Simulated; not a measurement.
Predict the output of the script below (unnamed code through its Python package).

The script, `c3h5fsi.py`:
```python
# -*- coding: utf-8 -*-
"""Vibrations of C3H5FSi."""

import warnings

import dft as az
import numpy as np

GEOMETRY = """
C     0.49330    1.08670    1.85150
C    -0.13980    0.39770    0.93710
C    -0.76780   -0.33080    0.03650
Si    0.12160   -0.73060   -1.53640
F    -0.97730   -1.66030   -2.38060
H     0.31220    2.22350    1.84880
H     1.08160    0.67960    2.61640
H    -1.68850   -0.70970    0.21800
H     0.34200    0.49930   -2.28050
H     1.30580   -1.50640   -1.30780
"""


def main():
    warnings.simplefilter("ignore", az.DeckWarning)

    system = az.Crystal.molecule()
    for line in GEOMETRY.strip().splitlines():
        symbol, *xyz = line.split()
        system = system.atom(symbol, [float(v) for v in xyz])

    calc = system.calculation().basis(gaussian="def2-SVP").functional("cam_b3lyp")
    symbols = [site.symbol for site in system.cartesian_sites]
    start = np.array([site.position_ang for site in system.cartesian_sites], dtype=float)
    r = calc.relax(force_tolerance=0.003).run().report
    end = np.array(r["positions_ang"])

    print("final positions (A) and the move of each atom")
    for symbol, xyz, old in zip(symbols, end, start):
        print(f"{symbol:2s} {xyz[0]:10.5f} {xyz[1]:10.5f} {xyz[2]:10.5f}   {np.linalg.norm(xyz - old):7.4f}")

    # frequencies need a stationary point, so they are taken at the relaxed geometry
    minimum = az.Crystal.molecule()
    for symbol, xyz in zip(symbols, end):
        minimum = minimum.atom(symbol, xyz.tolist())
    vibrating = minimum.calculation()
    vibrating = vibrating.basis(gaussian="def2-SVP").functional("cam_b3lyp")
    vibrating = vibrating.phonons(temperatures=(298.15, 498.15, 100))
    vib = vibrating.run().report["vibrations"]
    sums = vib["harmonic_sums"]
    modes = [m["omega_inv_cm"] for m in sums["modes_at_gamma"] if m["rigid_motion"] == "no"]
    print("frequencies (1/cm):", " ".join(f"{w:.0f}" for w in modes))
    print("imaginary modes:", sum(w < 0 for w in modes), " zero-point energy:", round(sums["zero_point_energy_ev"], 4), "eV")
    print("T (K)   F_vib (eV)   S_vib (meV/K)   C_vib (meV/K)")
    for row in zip(sums["temperatures_k"], sums["vibrational_free_energy_ev"], vib["entropy_ev_per_k"], vib["heat_capacity_ev_per_k"]):
        print(f"{row[0]:6.1f} {row[1]:11.4f} {1000 * row[2]:13.4f} {1000 * row[3]:15.4f}")

    # all hydrogen replaced by deuterium
    heavier = vibrating.phonons(masses={"H": 2.014102}).run().report["vibrations"]["harmonic_sums"]
    print("deuterated (1/cm):", " ".join(f"{m['omega_inv_cm']:.0f}" for m in heavier["modes_at_gamma"] if m["rigid_motion"] == "no"))
    print("zero-point energy falls by", round(sums["zero_point_energy_ev"] - heavier["zero_point_energy_ev"], 4), "eV")


if __name__ == "__main__":
    main()
```

```console
$ python c3h5fsi.py
final positions (A) and the move of each atom
C     0.28570    1.34092    1.72702    0.3510
C    -0.12643    0.34896    0.98593    0.0703
C    -0.51585   -0.63670    0.21679    0.4354
Si    0.10265   -0.79234   -1.52507    0.0656
F    -1.11287   -0.52383   -2.56911    1.1599
H    -0.26094    2.28792    1.75348    0.5846
H     1.18400    1.24807    2.34403    0.6386
H    -1.21770   -1.37445    0.62764    0.9118
H     1.15670    0.22053   -1.76721    1.0025
H     0.58784   -2.17010   -1.79049    1.0904
frequencies (1/cm): 56 145 228 364 468 490 620 759 798 866 880 890 947 978 993 1086 1270 1446 2081 2275 2291 3153 3158 3250
imaginary modes: 0  zero-point energy: 1.8282 eV
T (K)   F_vib (eV)   S_vib (meV/K)   C_vib (meV/K)
 298.1      1.7483        0.5861          0.6749
 398.1      1.6783        0.8129          0.8962
 498.1      1.5859        1.0333          1.0711
deuterated (1/cm): 51 130 198 304 398 431 519 566 664 669 692 696 724 837 864 908 1000 1307 1629 1655 2029 2318 2344 2421
zero-point energy falls by 0.3805 eV
```

The frequencies are harmonic and unscaled, in a modest basis. The result belongs to the one conformer reached from this start, and soft torsions count as harmonic oscillators. Timing: 7.9 min on 1 thread of Arm Neoverse V2, with other jobs on the host, peak memory 0.32 GiB.

(A comment or docstring line of the script was reworded after the run, the code is as it ran; lines on the test bed's own set-up are left out of the output.)
